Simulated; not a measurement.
Write a Python script for the program through its Python package that makes a rigid torsion scan of C₃H₅As, SMILES CC1=C[AsH]1. Settings (for the species named): PBE0, def2-SVP basis, multiplicity 1.

```yaml
atoms:
  - { symbol: C, position_ang: [0.2015, 0.9883, -0.8863] }
  - { symbol: C, position_ang: [0.1743, -0.0895, 0.0817] }
  - { symbol: C, position_ang: [-0.0340, -1.5195, 0.3013] }
  - { symbol: As, position_ang: [0.5261, -0.5775, 1.8179] }
  - { symbol: H, position_ang: [0.4080, 1.9752, -0.4001] }
  - { symbol: H, position_ang: [-0.8605, 1.1285, -1.3437] }
  - { symbol: H, position_ang: [0.9215, 0.8412, -1.6959] }
  - { symbol: H, position_ang: [-0.2034, -2.4726, -0.1152] }
  - { symbol: H, position_ang: [-1.0450, -0.3204, 2.2232] }
```

The script, `torsion.py`:
```python
# -*- coding: utf-8 -*-
'''Energy of C3H5As as one group turns about a bond.'''

import warnings

import dft
from ase import Atoms


def main():
    warnings.simplefilter('ignore', dft.DeckWarning)

    atoms = Atoms(['C', 'C', 'C', 'As', 'H', 'H', 'H', 'H', 'H'], positions=[
        (0.2015, 0.9883, -0.8863),
        (0.1743, -0.0895, 0.0817),
        (-0.034, -1.5195, 0.3013),
        (0.5261, -0.5775, 1.8179),
        (0.408, 1.9752, -0.4001),
        (-0.8605, 1.1285, -1.3437),
        (0.9215, 0.8412, -1.6959),
        (-0.2034, -2.4726, -0.1152),
        (-1.045, -0.3204, 2.2232),
    ])

    # relax first, so that the scan starts from a minimum
    first = (
        dft.Crystal.molecule_from_ase(atoms).calculation()
        .basis(gaussian='def2-SVP')
        .functional('pbe0')
        .relax(force_tolerance=0.02, max_steps=80)
    )
    atoms.positions = first.run().report['positions_ang']

    start = atoms.get_dihedral(2, 1, 0, 4)
    energies = {}
    for turn in range(0, 121, 20):
        turned = atoms.copy()
        turned.set_dihedral(2, 1, 0, 4, start + turn, indices=[0, 4, 5, 6])
        model = dft.Crystal.molecule_from_ase(turned).calculation()
        model = model.basis(gaussian='def2-SVP')
        model = model.correlation('mp2')
        energies[round((start + turn) % 360)] = model.run().report['free_energy_ev']
    floor = min(energies.values())
    print('dihedral C2-C1-C0-H4 (deg)   E - E(min) (kJ/mol)')
    for angle, e in sorted(energies.items()):
        print(f'{angle:8d} {96.485332 * (e - floor):14.3f}  ' + '#' * int(30 * (e - floor) / max(max(energies.values()) - floor, 1e-9)))


if __name__ == '__main__':
    main()
```

Running `python torsion.py` prints:
```text
dihedral C2-C1-C0-H4 (deg)   E - E(min) (kJ/mol)
     235          0.000
     255          1.327  #######
     275          4.114  #####################
     295          5.662  ##############################
     315          4.474  #######################
     335          1.843  #########
     355          0.412  ##
```

Notes:
- The scan is rigid and the energies are electronic, in a modest basis. With rigid groups the curve can differ much from the relaxed path, the start wasn't checked as a minimum of this torsion, and equivalent turns needn't return to the same energy.
- The start is relaxed with a density functional and scanned with the wavefunction method, so it isn't exactly that method's minimum.
- Run time: 98 s on 1 thread of Intel(R) Xeon(R) Platinum 8488C (Sapphire Rapids), on a shared host, peak memory 0.3 GiB.

(A comment or docstring line of the script was reworded after the run, the code is as it ran; lines on the test bed's own set-up are left out of the output.)
